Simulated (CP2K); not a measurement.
# C3H7GaO (SMILES [CH3][Ga]1[CH2]C[O]1) at GFN0-xTB

What is the energy change on altering one bond length of C3H7GaO at GFN0-xTB? 

Program for the calculation: CP2K 2026.2.

2 further runs of the same task are left out: 1 that didn't finish, 1 set aside as unsound or not needed.

## (1) The molecule

The species is C3H7GaO (12 atoms), meant as a singlet with charge 0. As SMILES, `[CH3][Ga]1[CH2]C[O]1`. The shape comes from GFN2-xTB, which is rough for such elements, and wasn't checked as a minimum.

Bond lengths: C1–Ga2 2.053 Å, Ga2–C3 2.073 Å, C3–C4 1.543 Å, Ga2–O5 1.821 Å, C4–O5 1.425 Å, C1–H6 1.091 Å, C1–H7 1.092 Å, C1–H8 1.090 Å, C3–H9 1.091 Å, C3–H10 1.091 Å, C4–H11 1.095 Å, C4–H12 1.095 Å. Some angles: C1–Ga2–C3 160.8°, C1–Ga2–O5 123.7°, C3–Ga2–O5 75.5°, Ga2–C3–C4 82.1°, C3–C4–O5 107.4°, Ga2–O5–C4 95.0°, Ga2–C1–H6 110.3°, Ga2–C1–H7 106.9°, Ga2–C1–H8 111.6°, Ga2–C3–H9 118.1°.

## (2) A single-point energy at GFN0-xTB

Contents of molecule.xyz:

```xyz
12

C     -1.711260     0.786330     1.753890
Ga    -0.326970     0.259650     0.332120
C      1.078200     0.415970    -1.184310
C      1.078360    -1.121300    -1.051360
O      0.156130    -1.460830    -0.019340
H     -2.656450     1.055670     1.280770
H     -1.863430    -0.089520     2.387870
H     -1.365760     1.623910     2.359750
H      0.742770     0.768380    -2.160980
H      2.039530     0.871840    -0.941080
H      0.761930    -1.606890    -1.979860
H      2.066960    -1.503210    -0.777480
```

Contents of calc.inp:

```
&GLOBAL
   PROJECT_NAME calc
   RUN_TYPE ENERGY
   PRINT_LEVEL MEDIUM
&END GLOBAL
&FORCE_EVAL
   METHOD Quickstep
   &DFT
      ! Quickstep
      &QS
         METHOD XTB
         EPS_DEFAULT 1.0E-10
         &XTB
            GFN_TYPE 0
            CHECK_ATOMIC_CHARGES F
         &END XTB
      &END QS
      &POISSON
         PERIODIC NONE
         POISSON_SOLVER ANALYTIC
      &END POISSON
      ! self-consistent field
      &SCF
         SCF_GUESS ATOMIC
         EPS_SCF 1.0E-07
         MAX_SCF 150
         ADDED_MOS 8
         &DIAGONALIZATION
            ALGORITHM STANDARD
         &END DIAGONALIZATION
         &MIXING
            METHOD DIRECT_P_MIXING
            ALPHA 0.4
         &END MIXING
         &SMEAR ON
            METHOD FERMI_DIRAC
            ELECTRONIC_TEMPERATURE [K] 300
         &END SMEAR
      &END SCF
      ! extra output
      &PRINT
         &MOMENTS
            PERIODIC F
            REFERENCE COM
            MAX_MOMENT 1
         &END MOMENTS
         &MO ON
            ENERGIES T
            OCCUPATION_NUMBERS T
            NDIGITS 6
            &EACH
               QS_SCF 0
            &END EACH
            ADD_LAST NUMERIC
         &END MO
         &HIRSHFELD OFF
         &END HIRSHFELD
      &END PRINT
   &END DFT
   &SUBSYS
      ! vacuum box
      &CELL
         ABC 12.7 11.2 12.5
         PERIODIC NONE
      &END CELL
      &TOPOLOGY
         COORD_FILE_NAME molecule.xyz
         COORD_FILE_FORMAT XYZ
         &CENTER_COORDINATES
         &END CENTER_COORDINATES
      &END TOPOLOGY
   &END SUBSYS
&END FORCE_EVAL
```

The run is started by

```bash
$ OMP_NUM_THREADS=1 cp2k.psmp -i calc.inp -o calc.out
```

The program printed:

```text
CP2K| version string:                                       CP2K version 2026.2
[...]
 GLOBAL| Method name                                                        CP2K
[...]
 GLOBAL| Run type                                                         ENERGY
[...]
                             - Atoms:                                         12
[...]
                             - Spherical basis functions:                     39
[...]
 Number of electrons:                                                         28
[...]
  Fermi energy:                                                -0.31214169080370
[...]
 TB_DIPOLE| Moment [Debye]         -2.00483025       4.53427127       1.71011631
 TB_DIPOLE| Derivative [a.u.]       0.00000000       0.00000000       0.00000000
[...]
 ENERGY| Total FORCE_EVAL ( QS ) energy [hartree]            -14.634789868167696
[...]
```

Wall time 0.24 s (1 thread of Arm Neoverse V1, shared host).

## (3) The distorted shape, same level

Contents of molecule.xyz:

```xyz
12

C     -1.679618     0.834887     1.846737
Ga    -0.295328     0.308207     0.424967
C      1.109842     0.464527    -1.091463
C      1.110002    -1.072743    -0.958513
O      0.187772    -1.412273     0.073507
H     -2.624808     1.104227     1.373617
H     -1.831788    -0.040963     2.480717
H     -1.334118     1.672467     2.452597
H      0.774412     0.816937    -2.068133
H      2.071172     0.920397    -0.848233
H      0.761930    -1.606890    -1.979860
H      2.098602    -1.454653    -0.684633
```

Contents of mol.inp:

```
&GLOBAL
 PROJECT mol
 RUN_TYPE ENERGY
 PRINT_LEVEL MEDIUM
&END

&FORCE_EVAL
 METHOD Quickstep
 &DFT
  &QS
   METHOD XTB
   EPS_DEFAULT 1.0E-10
   &XTB
    GFN_TYPE 0
    CHECK_ATOMIC_CHARGES F
   &END
  &END
  &POISSON
   PERIODIC NONE
   POISSON_SOLVER ANALYTIC
  &END
  &SCF
   SCF_GUESS ATOMIC
   EPS_SCF 1.0E-07
   MAX_SCF 150
   ADDED_MOS 8
   &DIAGONALIZATION
    ALGORITHM STANDARD
   &END
   &MIXING
    METHOD DIRECT_P_MIXING
    ALPHA 0.4
   &END
   &SMEAR ON
    METHOD FERMI_DIRAC
    ELECTRONIC_TEMPERATURE [K] 300
   &END
  &END
  &PRINT
   &MOMENTS
    PERIODIC F
    REFERENCE COM
    MAX_MOMENT 1
   &END
   &MO ON
    ENERGIES T
    OCCUPATION_NUMBERS T
    NDIGITS 6
    &EACH
     QS_SCF 0
    &END
    ADD_LAST NUMERIC
   &END
   &HIRSHFELD OFF
   &END
  &END
 &END
 &SUBSYS
  &CELL
   ABC 12.7 11.3 12.5
   PERIODIC NONE
  &END
  &TOPOLOGY
   COORD_FILE_NAME molecule.xyz
   COORD_FILE_FORMAT XYZ
   &CENTER_COORDINATES
   &END
  &END
 &END
&END
```

The run is started by

```bash
$ OMP_NUM_THREADS=1 cp2k.psmp -i mol.inp > mol.out 2>&1
```

The program printed:

```text
CP2K| version string:                                       CP2K version 2026.2
[...]
 GLOBAL| Method name                                                        CP2K
[...]
 GLOBAL| Run type                                                         ENERGY
[...]
                             - Atoms:                                         12
[...]
                             - Spherical basis functions:                     39
[...]
 Number of electrons:                                                         28
[...]
  Fermi energy:                                                -0.31239372788406
[...]
 TB_DIPOLE| Moment [Debye]         -1.98368782       4.63272444       1.91712713
 TB_DIPOLE| Derivative [a.u.]       0.00000000       0.00000000       0.00000000
[...]
 ENERGY| Total FORCE_EVAL ( QS ) energy [hartree]            -14.628830398097884
[...]
```

It took 0.24 s on 1 thread of Arm Neoverse V1, shared host.

## (4) Outcome

At GFN0-xTB:

```
                                                          quantity         value
                                         first shape: total energy  -14.63479 Eh
            first shape: dipole moment (from atomic charges alone)        5.24 D
                                          first shape: HOMO energy     -11.05 eV
                                          first shape: LUMO energy      -7.60 eV
                                        first shape: HOMO–LUMO gap       3.45 eV
                                    first shape: dispersion energy  -7.39 kJ/mol
                                     distorted shape: total energy  -14.62883 Eh
        distorted shape: dipole moment (from atomic charges alone)        5.39 D
                                      distorted shape: HOMO energy     -11.05 eV
                                      distorted shape: LUMO energy      -7.60 eV
                                    distorted shape: HOMO–LUMO gap       3.45 eV
                                distorted shape: dispersion energy  -7.38 kJ/mol
energy change with the C4–H11 bond stretched from 1.095 to 1.204 Å      0.162 eV
```

In words: With the C4–H11 bond stretched from 1.095 to 1.204 Å the energy rises by 0.16 eV (3.7 kcal/mol). The first shape isn't relaxed at this level, so the change isn't measured from a minimum. The dipole (first shape) comes from point charges on the atoms alone, without atomic dipoles, so it is partial. The dipole (distorted shape) comes from point charges on the atoms alone, without atomic dipoles, so it is partial.
